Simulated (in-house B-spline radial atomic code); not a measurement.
**Lv⁹³⁺: RPA and G0W0 on different mean-field starts**

Question: which mean-field start gives which removal energy for Lv⁹³⁺, before and after G0W0?

Method: RPA, second order, AC-SOSEX and G0W0 (contour deformation) on a non-relativistic mean field, all electrons; no spin-orbit coupling, Breit or QED terms. Code: an in-house B-spline radial atomic code, version 1.

## 1. The system

* element: livermorium (Z = 116)
* charge: +93
* electrons: 23
* configuration: [Ar] 3d5 (taken from the isoelectronic series)
* Hamiltonian: non-relativistic, point nucleus
* starts: Hartree-Fock, PBE, TPSS, r2SCAN0, CAM-B3LYP

The outer shells:

Lv93+
```
[Ar] core
3d [↑ ][↑ ][↑ ][↑ ][↑ ]
```

## 2. Run with the Hartree-Fock start

Settings, as recorded:

```ini
Z = 116
electrons = 23.0
configuration = [Ar] 3d5
hamiltonian = nr
method = hf
lmax = 9
spin_polarised = True
box_radius = 1.32
intervals = 47
```

Command:

```console
$ python run_gw.py task.json out
```

task.json lists these runs, among others, and the program works through them in turn.

From the run's result record (rounded, not every field):

```text
{
  "status": "converged",
  "energies [hartree]": {
    "mean_field": -33624.69104,
    "exx_total": -33624.69104,
    "exchange": -312.4335125,
    "rpa": -1.8447428,
    "rpa_summed": -1.8265151,
    "direct_second_order": -1.90328,
    "second_order_exchange": 0.63676745,
    "sosex": 0.62226705
  },
  "rpa_by_multipole [hartree]": [-0.282145, -0.855093, -0.304794, -0.210225, -0.08594, -0.0450347, -0.0223545, -0.0123657, -0.00608205, -0.00199542, -0.000455763, -3.01574e-05],
  "polarisability [bohr^3: independent particles, RPA]": [0.000659239, 0.000548642],
  "gap [hartree]": 26.70381,
  "levels [hartree]": [
    {"name": "3d up", "occ": 1, "e": -536.0437, "sx": -16.49619, "vxc": -16.49619, "sc": 0.1287351, "z": 0.9974128, "qp": -535.9172, "tail": -0.002305376},
    {"name": "3p down", "occ": 1, "e": -551.6619, "sx": -12.75175, "vxc": -12.75175, "sc": -0.05469607, "z": 0.9953049, "qp": -551.7184, "tail": -0.001868397},
    {"name": "3p up", "occ": 1, "e": -555.3449, "sx": -16.48597, "vxc": -16.48597, "sc": 0.7601729, "z": 0.9438615, "qp": -554.5865, "tail": -0.001762066},
    {"name": "3s down", "occ": 1, "e": -564.3428, "sx": -13.97758, "vxc": -13.97758, "sc": 0.570423, "z": 0.9685237, "qp": -563.774, "tail": -0.001640681},
    {"name": "3d down", "occ": 0, "e": -524.958, "sx": -5.370763, "vxc": -5.370763, "sc": -0.1791816, "z": 0.9977903, "qp": -525.1395, "tail": -0.002307203}
  ]
}
```

Wall time 2.2 s (1 thread, shared host).

In the record, exx_total is the Hartree-Fock functional on the start's orbitals, rpa_summed the RPA energy up to lmax and rpa the same with the tail beyond it, gap the smallest same-spin excitation energy of the start. For a level, e is the start's value, sx and sc the exchange and correlation self-energies, vxc the start's own term, z the quasi-particle weight, and qp = e + sx − vxc + sc + tail. Deeper levels of weight under 0.85 meet poles of the self-energy and are not shown.

G0W0 moves 3d↑ up by 3.44 eV, to -14583.05 eV.

The largest part of the RPA energy comes from multipole 1 (47 % of the sum).

## 3. Run with the PBE start

Changes to the settings of step 2:

```diff
@@ -4,3 +4,3 @@
 hamiltonian = nr
-method = hf
+method = pbe,pbe
 lmax = 9
```

Result record:

```text
{
  "status": "converged",
  "energies [hartree]": {
    "mean_field": -33624.08713,
    "exx_total": -33624.68047,
    "exchange": -312.3918594,
    "rpa": -1.9341951,
    "rpa_summed": -1.9159114,
    "direct_second_order": -2.0129999,
    "second_order_exchange": 0.69234884,
    "sosex": 0.67075709
  },
  "rpa_by_multipole [hartree]": [-0.287178, -0.922114, -0.312073, -0.218794, -0.0868501, -0.0454089, -0.0224835, -0.0124185, -0.00610248, -0.00200138, -0.000457012, -3.024e-05],
  "polarisability [bohr^3: independent particles, RPA]": [0.000856132, 0.000672043],
  "gap [hartree]": 19.07077,
  "levels [hartree]": [
    {"name": "3d up", "occ": 1, "e": -531.4097, "sx": -16.49957, "vxc": -11.86434, "sc": 0.1655286, "z": 0.99571, "qp": -535.8817, "tail": -0.002306993},
    {"name": "3p down", "occ": 1, "e": -548.2345, "sx": -12.77382, "vxc": -9.341341, "sc": -0.04247422, "z": 0.9920449, "qp": -551.7113, "tail": -0.001866405},
    {"name": "3d down", "occ": 0, "e": -529.1637, "sx": -5.39071, "vxc": -9.602378, "sc": -0.1782718, "z": 0.9967891, "qp": -525.1326, "tail": -0.002312149}
  ]
}
```

Wall time 2.3 s (1 thread, shared host).

G0W0 moves 3d↑ down by 122 eV, to -14582.08 eV.

## 4. Run with the TPSS start

Changes to the settings of step 3:

```diff
@@ -4,3 +4,3 @@
 hamiltonian = nr
-method = pbe,pbe
+method = tpss,tpss
 lmax = 9
```

Result record:

```text
{
  "status": "converged",
  "energies [hartree]": {
    "mean_field": -33624.92004,
    "exx_total": -33624.68495,
    "exchange": -312.3941057,
    "rpa": -1.9307872,
    "rpa_summed": -1.9125184,
    "direct_second_order": -2.0088571,
    "second_order_exchange": 0.69033516,
    "sosex": 0.66900644
  },
  "rpa_by_multipole [hartree]": [-0.286802, -0.919896, -0.311736, -0.218465, -0.0867851, -0.0453743, -0.0224659, -0.0124086, -0.00609757, -0.00199977, -0.000456639, -3.02177e-05],
  "polarisability [bohr^3: independent particles, RPA]": [0.00085003, 0.000668477],
  "gap [hartree]": 19.25398,
  "levels [hartree]": [
    {"name": "3d up", "occ": 1, "e": -531.4073, "sx": -16.49603, "vxc": -11.85433, "sc": 0.1643145, "z": 0.9957759, "qp": -535.887, "tail": -0.002305271},
    {"name": "3p down", "occ": 1, "e": -548.2946, "sx": -12.77063, "vxc": -9.39534, "sc": -0.04337742, "z": 0.9922017, "qp": -551.7151, "tail": -0.001864778},
    {"name": "3d down", "occ": 0, "e": -529.0406, "sx": -5.388668, "vxc": -9.470742, "sc": -0.1778382, "z": 0.9968301, "qp": -525.1387, "tail": -0.002310015}
  ]
}
```

Wall time 2.2 s (1 thread, shared host).

G0W0 moves 3d↑ down by 122 eV, to -14582.23 eV.

## 5. Run with the r2SCAN0 start

Changes to the settings of step 4:

```diff
@@ -4,3 +4,3 @@
 hamiltonian = nr
-method = tpss,tpss
+method = r2scan0
 lmax = 9
```

Result record:

```text
{
  "status": "converged",
  "energies [hartree]": {
    "mean_field": -33625.54789,
    "exx_total": -33624.68801,
    "exchange": -312.4186352,
    "rpa": -1.8997514,
    "rpa_summed": -1.8815286,
    "direct_second_order": -1.9703297,
    "second_order_exchange": 0.67066752,
    "sosex": 0.65199719
  },
  "rpa_by_multipole [hartree]": [-0.285131, -0.896854, -0.309194, -0.215406, -0.0864104, -0.0452023, -0.0223948, -0.0123739, -0.00608205, -0.00199481, -0.000455521, -3.01387e-05],
  "polarisability [bohr^3: independent particles, RPA]": [0.000780636, 0.000626453],
  "gap [hartree]": 21.43842,
  "levels [hartree]": [
    {"name": "3d up", "occ": 1, "e": -532.9374, "sx": -16.4973, "vxc": -13.38862, "sc": 0.1507484, "z": 0.9964641, "qp": -535.8976, "tail": -0.002303135},
    {"name": "3p down", "occ": 1, "e": -549.341, "sx": -12.76287, "vxc": -10.43917, "sc": -0.04889427, "z": 0.993436, "qp": -551.7155, "tail": -0.001863599},
    {"name": "3s down", "occ": 1, "e": -561.1297, "sx": -13.97879, "vxc": -10.76543, "sc": 0.9486354, "z": 0.9131261, "qp": -563.396, "tail": -0.001546635},
    {"name": "3d down", "occ": 0, "e": -527.9026, "sx": -5.382348, "vxc": -8.327335, "sc": -0.1778589, "z": 0.997199, "qp": -525.1378, "tail": -0.002306101}
  ]
}
```

It took 2.2 s on 1 thread, shared host.

The 3d↑ level moves from -14501.96 to -14582.52 eV (weight 1.00).

## 6. Run with the CAM-B3LYP start

Changes to the settings of step 5:

```diff
@@ -4,3 +4,3 @@
 hamiltonian = nr
-method = r2scan0
+method = camb3lyp
 lmax = 9
```

Result record:

```text
{
  "status": "converged",
  "energies [hartree]": {
    "mean_field": -33625.91038,
    "exx_total": -33624.68362,
    "exchange": -312.4063701,
    "rpa": -1.9120862,
    "rpa_summed": -1.8938143,
    "direct_second_order": -1.9851555,
    "second_order_exchange": 0.6778029,
    "sosex": 0.65826371
  },
  "rpa_by_multipole [hartree]": [-0.286168, -0.905094, -0.310449, -0.216663, -0.0866604, -0.0453306, -0.0224565, -0.0124074, -0.00609812, -0.00200008, -0.00045675, -3.0222e-05],
  "polarisability [bohr^3: independent particles, RPA]": [0.000802853, 0.000640077],
  "gap [hartree]": 20.66945,
  "levels [hartree]": [
    {"name": "3d up", "occ": 1, "e": -532.4019, "sx": -16.49942, "vxc": -12.85873, "sc": 0.1559526, "z": 0.9962166, "qp": -535.889, "tail": -0.002309017},
    {"name": "3p down", "occ": 1, "e": -549.0035, "sx": -12.77075, "vxc": -10.10988, "sc": -0.04658637, "z": 0.9929992, "qp": -551.7128, "tail": -0.001868894},
    {"name": "3s down", "occ": 1, "e": -560.4084, "sx": -13.97574, "vxc": -10.04429, "sc": 1.049457, "z": 0.8947195, "qp": -563.292, "tail": -0.00152037},
    {"name": "3d down", "occ": 0, "e": -528.3341, "sx": -5.387454, "vxc": -8.769311, "sc": -0.1787711, "z": 0.9970711, "qp": -525.1333, "tail": -0.002313051}
  ]
}
```

Wall time 2.4 s (1 thread, shared host).

G0W0 moves 3d↑ down by 94.9 eV, to -14582.28 eV.

## 7. Comparison

```
       start  level  mean field (eV)  G0W0 (eV)  weight  RPA (hartree)  RPA+SOSEX (hartree)  α, direct RPA (bohr³)   time
Hartree-Fock    3d↑        -14586.49  -14583.05   0.997       -1.84474             -1.22248              0.0005486  2.2 s
         PBE    3d↑        -14460.39  -14582.08   0.996       -1.93420             -1.26344              0.0006720  2.3 s
        TPSS    3d↑        -14460.33  -14582.23   0.996       -1.93079             -1.26178              0.0006685  2.2 s
     r2SCAN0    3d↑        -14501.96  -14582.52   0.996       -1.89975             -1.24775              0.0006265  2.2 s
   CAM-B3LYP    3d↑        -14487.39  -14582.28   0.996       -1.91209             -1.25382              0.0006401  2.4 s
```

Times are single runs on a shared host.

## 8. What came out

```
                                       quantity                       value
highest level, mean field (range over the runs)   -14586.49 to -14460.33 eV
      highest level, G0W0 (range over the runs)   -14583.05 to -14582.08 eV
                         RPA correlation energy    -1.934 to -1.845 hartree
                                      RPA+SOSEX  -1.2634 to -1.2225 hartree
```

What this shows: G0W0 turns a spread of 126 eV among the starts into one of 0.97 eV, 0.77 % of it. On the semilocal starts the correction is downwards, 122 eV, since their self-interaction lifts occupied levels. RPA gives the most correlation on PBE and the least on Hartree-Fock (4.6 % apart); over the runs it loosely follows the gap of the start, as smaller excitation energies give more correlation. For so heavy an element the non-relativistic levels are a model, not the real atom's.
